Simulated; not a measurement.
# Be2ZnO3: further runs on a relaxed guess, part 2 of 3

The task, for Be2ZnO3: see whether it has a gap, which orbitals make up the states near it and how charge is shared, tighten the relaxation, compute its phonons and get the carriers' masses.

DFT PBE, scalar-relativistic, plane waves, PAW. Earlier steps stand in the parts before.

**3. Tight relaxation for the response runs, on the response runs' mesh and smearing**

input.yaml

```yaml
crystal:
  lattice:
    - [-1.4221392763, 1.4221392763, 6.3293109746]
    - [1.4221392763, -1.4221392763, 6.3293109746]
    - [1.4221392763, 1.4221392763, -6.3293109746]
  atoms:
    - { symbol: Be, position: [0.8221215783, 0.8221215783, 0.0] }
    - { symbol: Be, position: [0.1778784217, 0.1778784217, 0.0] }
    - { symbol: Zn, position: [0.5, 0.5, 0.0] }
    - { symbol: O, position: [0.8931200862, 0.3931200862, 0.5] }
    - { symbol: O, position: [0.25, 0.75, 0.5] }
    - { symbol: O, position: [0.6068799138, 0.1068799138, 0.5] }
basis:
  ecutwfc: 420
kpoints:
  mp_grid: { grid: [12, 12, 12] }
hamiltonian:
  xc: pbe
scf:
  occupations: { method: fixed }
output:
  forces: true
  stress: true
  eigenvalues: true
relax:
  adjacent_minimum: "off"
  f_tol: 0.001
  max_steps: 60
  cell: { stress_tol: 0.01 }
```

Started as:

```console
> dft run input.yaml --threads 1 --pin off --max-ram 2560MiB --backend cpu --events-out ev --progress --plain --runs-dir out
```

Output:

```text
Warning: RAYON_NUM_THREADS=1 ignored (pool sized by the plan → 1); use --threads N
basis.fft_grid_basis auto: the FFT boxes are laid along the combinations [[1, 0, 1], [0, 1, 1], [0, 0, 1]] of the cell's own vectors, 2.844, 2.844 and 6.641 Å long. The dense box has 20×20×45 points. Along the cell's own vectors, as sized, it would have 45×45×45, 5.06 times as many. Of the 8 symmetry operations that the crystal satisfies within crystal.symmetry.tolerance (time reversal apart; of a slab, those that keep its plane) the dense box along the cell's own vectors carries 8, and the one as laid loses 6 of those. basis.fft_grid_basis: typed keeps the cell's own vectors: state it where this run's energies or levels are differenced outside the engine with another run's, or held beside a run that keeps those vectors.
Engine: dft, aarch64-unknown-linux-gnu
Pseudopotentials: kind: paw
Pseudopotential: Be, paw, valence charge 2, recommended cutoff 420 eV (normal), Be.paw
Pseudopotential: Zn, paw, valence charge 12, recommended cutoff 420 eV (normal), Zn.paw
Pseudopotential: O, paw, valence charge 6, recommended cutoff 420 eV (normal), O.paw
Functional definition: PBE
  parameter kappa = 0.804
  parameter beta = 0.06672455060314922
  exchange = pbe_x(kappa = kappa, mu = beta*pi^2/3)
  correlation = pbe_c(beta = beta)
Crystal: 6 atoms, lattice volume = 51.204 Å³
Basis set: ecut = 420 eV, 985 PW (Γ), FFT grids on a1+a3, a2+a3, a3, exchange–correlation on 40×40×90 points (8 copies of the dense FFT grid, shifted against one another)
Bands: 23, of which v1, the nominal top of the filled ones, is band 17 counted from 1 (16 counted from 0)
Symmetry: 8 space group operations
Space group: I-4m2 (ITA 119), of the structure as read, at distance tolerance 3.7e-5 Å
k-points: 163 of 1728 (time reversal used)
Non-local potential: Be, projectors of the file, l = 0: 2, l = 1: 2, l = 2: 1
Non-local potential: Zn, projectors of the file, l = 0: 2, l = 1: 2, l = 2: 3, l = 3: 1
Non-local potential: O, projectors of the file, l = 0: 2, l = 1: 2, l = 2: 1
PAW form: soft (Blöchl's): semilocal exchange-correlation on the pseudo side does not see the compensation charge
PAW one-centre angular grid: Be, 110 points (default); XC on 64 Gauss nodes
PAW one-centre angular grid: Zn, 590 points (default); XC on 64 Gauss nodes
PAW one-centre angular grid: O, 110 points (default); XC on 64 Gauss nodes
Initial density: superposition of atomic densities (neutral atoms: chi_scale 0, normalization atom), corrected by the library's trained network
Initial wavefunctions: pseudopotential atomic-orbital guess
Functional: x = pbe(κ = 0.804, μ = 0.2195149727645171), c = pbe(β = 0.06672455060314922)
SCF iter   1: F=—  HF=-5212.697207 eV  |F-HF|=—  |Δ(HF+E_count)|=         —  Δρ=1.44e-3  dr2=8.65e-4  ethr=1.77e-3  ⟨swp⟩=5.0  Hψ=16174  notcnv=0  defer=638
preconditioner: auto → none  [insulator: Δε(μ)=3.081 eV  Ē_g=15.666 eV  n_scr=12 (ndim 8)  ℏωp=30.3 eV  f_vac=0.000  ε∞_Penn≈4.7]
SCF iter   2: F=—  HF=-5212.697721 eV  |F-HF|=—  |Δ(HF+E_count)|=   5.15e-4  Δρ=8.78e-4  dr2=2.42e-4  ethr=2.55e-6  ⟨swp⟩=2.0  Hψ=8112  notcnv=0  defer=652
SCF iter   3: F=—  HF=-5212.697745 eV  |F-HF|=—  |Δ(HF+E_count)|=   2.41e-5  Δρ=3.90e-4  dr2=4.93e-5  ethr=7.12e-7  ⟨swp⟩=2.1  Hψ=6100  notcnv=0  defer=652
SCF iter   4: F=—  HF=-5212.697742 eV  |F-HF|=—  |Δ(HF+E_count)|=   3.29e-6  Δρ=1.71e-4  dr2=9.57e-6  ethr=1.45e-7  ⟨swp⟩=2.0  Hψ=5796  notcnv=0  defer=269
SCF iter   5: F=—  HF=-5212.697744 eV  |F-HF|=—  |Δ(HF+E_count)|=   2.49e-6  Δρ=3.45e-5  dr2=3.42e-7  ethr=2.81e-8  ⟨swp⟩=2.2  Hψ=5987  notcnv=0  defer=306
SCF iter   6: F=-5212.697745 eV  HF=-5212.697745 eV  |F-HF|=2.21e-8  |Δ(HF+E_count)|=   3.13e-7  Δρ=1.17e-5  dr2=3.34e-8  ethr=2.94e-10  ⟨swp⟩=9.1  Hψ=19305  notcnv=0
SCF 1 converged in 6 iterations: F = -5212.697745 eV  dr2 = 3.34e-8
relax step   1: F+E_penalty+E_count = -5212.69774482 eV  Δ(F+E_penalty+E_count) = +0.000e0 eV  max|allowed force component| = 4.727e-4 eV/Å  Δτ_max = 0.0000 Å  P = +0.000 GPa  Ω = 51.204 Å³  (6 SCF iters, dr2 threshold 1.00e-7 eV, accepted)
Initial density: handed on by an earlier stage of this run
Initial wavefunctions: pseudopotential atomic-orbital guess (no wavefunctions were taken with the density)
iter 1 solved again at ethr=4.50e-8 eV; its pass at ethr=3.10e-3 eV (dr2=1.53e-5 eV) is discarded
SCF iter   1: F=—  HF=-5212.697769 eV  |F-HF|=—  |Δ(HF+E_count)|=         —  Δρ=1.05e-5  dr2=2.51e-8  ethr=4.50e-8  ⟨swp⟩=3.1  Hψ=26313  notcnv=0  defer=645
preconditioner: auto → none  [insulator: Δε(μ)=3.083 eV  Ē_g=15.662 eV  n_scr=12 (ndim 8)  ℏωp=30.3 eV  f_vac=0.000  ε∞_Penn≈4.7]
SCF iter   2: F=—  HF=-5212.697745 eV  |F-HF|=—  |Δ(HF+E_count)|=   2.47e-5  Δρ=6.77e-6  dr2=1.07e-8  ethr=7.38e-11  ⟨swp⟩=2.0  Hψ=6281  notcnv=0  defer=567
SCF iter   3: F=—  HF=-5212.697745 eV  |F-HF|=—  |Δ(HF+E_count)|=   8.82e-9  Δρ=3.36e-6  dr2=3.01e-9  ethr=3.15e-11  ⟨swp⟩=2.0  Hψ=5789  notcnv=0  defer=567
SCF iter   4: F=—  HF=-5212.697745 eV  |F-HF|=—  |Δ(HF+E_count)|=   2.58e-9  Δρ=1.06e-6  dr2=7.91e-10  ethr=8.85e-12  ⟨swp⟩=2.0  Hψ=6149  notcnv=0  defer=567
SCF iter   5: F=—  HF=-5212.697745 eV  |F-HF|=—  |Δ(HF+E_count)|=  2.09e-10  Δρ=3.26e-7  dr2=4.31e-11  ethr=2.33e-12  ⟨swp⟩=2.5  Hψ=5509  notcnv=0  defer=567
SCF iter   6: F=—  HF=-5212.697745 eV  |F-HF|=—  |Δ(HF+E_count)|=  7.28e-12  Δρ=1.34e-7  dr2=5.95e-12  ethr=1.00e-12  ⟨swp⟩=1.0  Hψ=3507  notcnv=0  defer=567
SCF iter   7: F=-5212.697745 eV  HF=-5212.697745 eV  |F-HF|=0.00e0  |Δ(HF+E_count)|=  3.64e-12  Δρ=6.67e-8  dr2=1.89e-12  ethr=1.00e-12  ⟨swp⟩=10.1  Hψ=21116  notcnv=0
SCF 2 converged in 7 iterations: F = -5212.697745 eV  dr2 = 1.89e-12
relax step   2: F+E_penalty+E_count = -5212.69774483 eV  Δ(F+E_penalty+E_count) = -1.218e-8 eV  max|allowed force component| = 4.691e-4 eV/Å  Δτ_max = 0.0000 Å  P = -0.000 GPa  Ω = 51.204 Å³  stress off target by 9.10e-3 GPa  SCF on the basis re-selected at this cell (its energy is not comparable with the rows above)  (7 SCF iters)
basis re-selected at this cell: Δ(F+E_penalty+E_count) = -1.218e-8 eV, ΔP = -0.000 GPa vs the last step (what re-selecting the basis moved, of the pressure what is left beyond the Pulay correction that the steps carried, after the strain that the cell walked since its last selection, with what the two solves' SCF thresholds leave and, on support functions, any second-order correction that the steps lacked; it is no measure of the basis error at this ecutwfc). This SCF's stress stands 9.10e-3 GPa from its target on what of the cell is left free (relax.cell.stress_tol is 1.00e-2 GPa) and its largest allowed force component is 4.69e-4 eV/Å (relax.f_tol is 1.00e-3 eV/Å): within both
SCF converged after 7 iterations
Free energy (F): -5212.697745 eV
Harris-Foulkes:  -5212.697745 eV  (|F-HF|=0.00e0)
Internal energy: -5212.697745 eV  (E = F + TS)
E sigma→0 (E₀):  -5212.697745 eV
Fermi energy:    6.884449 eV
--- Per-component energies (eV) ---
  E_band       = 28.785909
  E_kinetic    = 702.115900
  E_local      = -2850.377034  (includes V_loc(G=0)·N_el)
  E_nonlocal   = 771.539298
  E_hartree    = 1147.609390
  E_xc         = -398.390214
  E_vxc        = -376.665655  (∫ρ·V_xc dr)
  E_paw        = -2425.384718  (= ΣΔE_a)
  E_vpaw       = -513.052462  (= ΣTr[D̂ρ^β])
  E_aug_tail   = 0.007044  (compensation charges beyond the density's cutoff)
  E_ewald      = -2159.817410
  E_smearing   = -0.000000  (= −TS)
  E_closure    = -0.000000  (closes the sum)
  Σ components = -5212.697745   (vs F -5212.697745, Δ=0.00e0)
--- Forces (eV/Å), atoms counted from 1 ---
  atom   1  Be     0.00000000     0.00000000    -0.00046912
  atom   2  Be     0.00000000     0.00000000     0.00046912
  atom   3  Zn    -0.00000000     0.00000000    -0.00000000
  atom   4  O     -0.00000000     0.00000000     0.00045237
  atom   5  O      0.00000000     0.00000000     0.00000000
  atom   6  O      0.00000000    -0.00000000    -0.00045237
  max |Σ_I F_I| component: 5.70e-17 eV/Å
--- Stress (GPa, compression-positive) ---
        0.004501       0.000000       0.000000
        0.000000       0.004501       0.000000
        0.000000       0.000000      -0.009101
  P = ⅓ Tr σ = -0.0000 GPa (-0.000 kbar)
--- Band table (eV; the first three rows and the last of 163) ---
  k-point 0: bands = ["-11.7689", "-10.7743", "-10.1720", "0.9361", "1.0031", "1.6789", "1.6789", "2.4508", "2.9222", "3.6364", "4.0942", "4.0942", "4.9036", "4.9036", "6.0217", "6.8844", "6.8844", "9.9679", "13.7849", "14.0285", "17.8861", "20.2659", "20.9666"]
  k-point 1: bands = ["-11.6678", "-10.7222", "-10.1475", "0.9821", "1.0341", "1.6184", "1.6637", "2.3914", "2.7336", "3.4981", "4.0075", "4.1793", "4.7043", "4.8254", "6.0186", "6.4818", "6.7892", "10.4390", "14.2686", "14.4034", "17.9380", "20.0573", "20.2921"]
  k-point 2: bands = ["-11.3822", "-10.5808", "-10.0896", "1.1034", "1.1257", "1.4735", "1.6485", "2.2316", "2.4412", "3.0368", "3.7009", "4.1393", "4.5715", "4.6692", "5.7185", "5.9657", "6.4952", "11.2722", "15.3207", "15.5027", "17.9705", "19.0273", "19.4394"]
  k-point 162: bands = ["-11.5689", "-11.1939", "-9.9408", "0.8333", "1.1089", "1.7120", "1.7120", "2.4508", "2.7343", "3.7779", "3.7779", "4.5315", "4.8821", "5.4175", "5.4175", "6.6375", "6.6375", "10.9051", "13.1037", "14.0635", "17.9300", "20.2495", "21.2019"]
--- Relaxed structure (1 steps of the walk, 1 accepted, 1 SCFs on fresh bases) ---
  F+E_penalty+E_count = -5212.69774483 eV   max|allowed force component| = 4.691e-4 eV/Å   (the final SCF, on the basis selected at the relaxed cell)
  cell:  # Å, volume = 51.2036 Å³
    - [-1.4221392763, 1.4221392763, 6.3293109746]
    - [1.4221392763, -1.4221392763, 6.3293109746]
    - [1.4221392763, 1.4221392763, -6.3293109746]
  atoms:
    - { symbol: Be, position: [0.8221215783, 0.8221215783, 0.0] }
    - { symbol: Be, position: [0.17787842170000004, 0.17787842170000004, 0.0] }
    - { symbol: Zn, position: [0.5, 0.5, 0.0] }
    - { symbol: O, position: [0.8931200862000002, 0.39312008619999994, 0.5000000000000001] }
    - { symbol: O, position: [0.25000000000000006, 0.75, 0.5] }
    - { symbol: O, position: [0.6068799138, 0.10687991379999996, 0.5] }
```

Wall time 44 s (1 thread of Arm Neoverse V2, shared host); peak memory 0.47 GiB.

Relaxation path:

| step | E - E(step 1) (eV/cell) | largest force component (eV/Å) | pressure (GPa) | volume (Å³) |
| --- | --- | --- | --- | --- |
| 1 | 0.0000 | 0.0005 | 0.00 | 51.20 |
| 2 | 0.0000 | 0.0005 | 0.00 | 51.20 |

Step 1 is the start. Step 2 repeats the geometry before it on a plane-wave basis chosen anew for that cell, so its energy need not be comparable with the rows above.

Lengths and angles in the start's conventional setting:

|  | before | after | change |
| --- | --- | --- | --- |
| a (Å) | 2.844 | 2.844 | 0.0 % |
| b (Å) | 2.844 | 2.844 | 0.0 % |
| c (Å) | 12.659 | 12.659 | 0.0 % |
| volume (Å³/atom) | 8.53 | 8.53 | 0.0 % |
| shortest distance (Å) | 1.682 | 1.682 | 0.0 % |
| space group (0.01 Å) | I-4m2 | I-4m2 | same |

Forces and stress were held to the start's 8 operations: a distortion of lower symmetry was not tested.

**4. Variant: symmetry.detect false, occupations.method tetrahedron**

input.yaml, as its differences from that of step 3:

```diff
@@ -12,2 +12,3 @@
     - { symbol: O, position: [0.6068799138, 0.1068799138, 0.5] }
+  symmetry: { detect: false }
 basis:
@@ -19,11 +20,6 @@
 scf:
-  occupations: { method: fixed }
+  occupations: { method: tetrahedron }
 output:
   forces: true
+  eigenvalues: true
   stress: true
-  eigenvalues: true
-relax:
-  adjacent_minimum: "off"
-  f_tol: 0.001
-  max_steps: 60
-  cell: { stress_tol: 0.01 }
```

Started as:

```console
> dft run input.yaml --threads 1 --pin off --max-ram 2560MiB --backend cpu --events-out ev --progress --plain --runs-dir out
```

Output:

```text
Warning: output.forces, output.stress, relax.cell or npt_langevin: where a Kohn–Sham band that disperses or a degenerate level is filled in part under the method tetrahedron, the forces or the stress that this run publishes need not agree with its energy (scf.occupations.method in the input reference, under Limitations); prefer a smearing scheme for the forces or the stress
Warning: RAYON_NUM_THREADS=1 ignored (pool sized by the plan → 1); use --threads N
basis.fft_grid_basis auto: the FFT boxes are laid along the combinations [[1, 0, 1], [0, 1, 1], [0, 0, 1]] of the cell's own vectors, 2.844, 2.844 and 6.641 Å long. The dense box has 20×20×45 points. Along the cell's own vectors, as sized, it would have 45×45×45, 5.06 times as many. Of the 8 symmetry operations that the crystal satisfies within crystal.symmetry.tolerance (time reversal apart; of a slab, those that keep its plane) the dense box along the cell's own vectors carries 8, and the one as laid loses 6 of those. basis.fft_grid_basis: typed keeps the cell's own vectors: state it where this run's energies or levels are differenced outside the engine with another run's, or held beside a run that keeps those vectors.
[... 10 set-up lines as earlier in the session ...]
Crystal: 6 atoms, lattice volume = 51.204 Å³
Basis set: ecut = 420 eV, 985 PW (Γ), FFT grids on a1+a3, a2+a3, a3, exchange–correlation on 40×40×90 points (8 copies of the dense FFT grid, shifted against one another)
Bands: 23, of which v1, the nominal top of the filled ones, is band 17 counted from 1 (16 counted from 0)
Symmetry: 1 space group operations
k-points: 868 of 1728 (time reversal used)
[... 10 set-up lines as earlier in the session ...]
SCF iter   1: F=—  HF=-5212.697215 eV  |F-HF|=—  |Δ(HF+E_count)|=         —  Δρ=1.46e-3  dr2=9.05e-4  ethr=1.77e-3  ⟨swp⟩=6.2  Hψ=104665  notcnv=0  defer=1
preconditioner: auto → none  [insulator: Δε(μ)=3.081 eV  Ē_g=15.665 eV  n_scr=12 (ndim 8)  ℏωp=30.3 eV  f_vac=0.000  ε∞_Penn≈4.7]
SCF iter   2: F=—  HF=-5212.697730 eV  |F-HF|=—  |Δ(HF+E_count)|=   5.15e-4  Δρ=9.00e-4  dr2=2.69e-4  ethr=2.66e-6  ⟨swp⟩=2.6  Hψ=46076  notcnv=0  defer=1228
SCF iter   3: F=—  HF=-5212.697742 eV  |F-HF|=—  |Δ(HF+E_count)|=   1.27e-5  Δρ=3.94e-4  dr2=4.83e-5  ethr=7.92e-7  ⟨swp⟩=2.2  Hψ=34574  notcnv=0  defer=1228
SCF iter   4: F=—  HF=-5212.697741 eV  |F-HF|=—  |Δ(HF+E_count)|=   1.16e-6  Δρ=2.11e-4  dr2=1.45e-5  ethr=1.42e-7  ⟨swp⟩=2.0  Hψ=34960  notcnv=0  defer=1228
SCF iter   5: F=—  HF=-5212.697744 eV  |F-HF|=—  |Δ(HF+E_count)|=   3.19e-6  Δρ=5.00e-5  dr2=8.33e-7  ethr=4.28e-8  ⟨swp⟩=2.3  Hψ=34595  notcnv=0  defer=1228
SCF iter   6: F=-5212.697745 eV  HF=-5212.697745 eV  |F-HF|=1.95e-8  |Δ(HF+E_count)|=   4.19e-7  Δρ=1.51e-5  dr2=6.11e-8  ethr=2.94e-10  ⟨swp⟩=4.2  Hψ=93701  notcnv=0
SCF 1 converged in 6 iterations: F = -5212.697745 eV  dr2 = 6.11e-8
SCF converged after 6 iterations
Stability not checked: this state was not tested for a lower state beside it, because cold or Methfessel-Paxton smearing, or corrected tetrahedra, fill the levels in a way that the test cannot read (fill_not_monotonic; see scf.lower_state_search)
Free energy (F): -5212.697745 eV
Harris-Foulkes:  -5212.697745 eV  (|F-HF|=1.95e-8)
Internal energy: -5212.697745 eV  (E = F + TS)
E sigma→0 (E₀):  -5212.697745 eV
Fermi energy:    6.884377 eV
--- Per-component energies (eV) ---
  E_band       = 28.783290
  E_kinetic    = 702.116365
  E_local      = -2850.383475  (includes V_loc(G=0)·N_el)
  E_nonlocal   = 771.540186
  E_hartree    = 1147.614572
  E_xc         = -398.390194
  E_vxc        = -376.665617  (∫ρ·V_xc dr)
  E_paw        = -2425.384833  (= ΣΔE_a)
  E_vpaw       = -513.052992  (= ΣTr[D̂ρ^β])
  E_aug_tail   = 0.007044  (compensation charges beyond the density's cutoff)
  E_ewald      = -2159.817410
  E_smearing   = -0.000000  (= −TS)
  E_closure    = -0.000000  (closes the sum)
  Σ components = -5212.697745   (vs F -5212.697745, Δ=0.00e0)
--- Forces (eV/Å), atoms counted from 1 ---
  atom   1  Be    -0.00000304    -0.00000042    -0.00050974
  atom   2  Be     0.00000069     0.00000270     0.00050946
  atom   3  Zn    -0.00000107     0.00000056     0.00000066
  atom   4  O      0.00000028     0.00000019     0.00049039
  atom   5  O      0.00000074    -0.00000127    -0.00000128
  atom   6  O     -0.00000008    -0.00000007    -0.00048856
  max |Σ_I F_I| component: 2.47e-6 eV/Å
--- Stress (GPa, compression-positive) ---
        0.004719      -0.000000       0.000002
       -0.000000       0.004703       0.000001
        0.000002       0.000000      -0.008863
  P = ⅓ Tr σ = 0.0002 GPa (0.002 kbar)
--- Band table (eV; the first three rows and the last of 868) ---
  k-point 0: bands = ["-11.7689", "-10.7744", "-10.1720", "0.9359", "1.0030", "1.6787", "1.6788", "2.4506", "2.9220", "3.6363", "4.0942", "4.0942", "4.9036", "4.9036", "6.0217", "6.8844", "6.8844", "9.9678", "13.7850", "14.0285", "17.8862", "20.2659", "20.9666"]
  k-point 1: bands = ["-11.6678", "-10.7223", "-10.1475", "0.9820", "1.0340", "1.6182", "1.6635", "2.3912", "2.7335", "3.4981", "4.0075", "4.1793", "4.7043", "4.8254", "6.0186", "6.4817", "6.7891", "10.4389", "14.2687", "14.4034", "17.9381", "20.0572", "20.2922"]
  k-point 2: bands = ["-11.3822", "-10.5808", "-10.0896", "1.1033", "1.1256", "1.4733", "1.6483", "2.2314", "2.4410", "3.0368", "3.7009", "4.1393", "4.5715", "4.6692", "5.7184", "5.9656", "6.4952", "11.2721", "15.3207", "15.5027", "17.9706", "19.0271", "19.4394"]
  k-point 867: bands = ["-11.5689", "-11.1940", "-9.9409", "0.8332", "1.1087", "1.7118", "1.7118", "2.4506", "2.7342", "3.7780", "3.7780", "4.5315", "4.8820", "5.4175", "5.4175", "6.6375", "6.6375", "10.9050", "13.1038", "14.0635", "17.9301", "20.2495", "21.2020"]
```

Run time: 89 s. Hardware: 1 thread of Arm Neoverse V2, shared host; peak memory 1.1 GiB.

```tsv
run	ending	energy change	pressure (GPa)	gap (eV)	force (eV/Å)	cycles	time
step 3	converged	0	0.0	3.08	0.00	13	44 s
variant	converged	0.0 meV/atom (σ→0)	0.0	3.08	0.00	6	89 s
```

The changed input (use of symmetry and smearing) leaves the energy the same to the digits printed.

(Continued in part 3 of 3.)
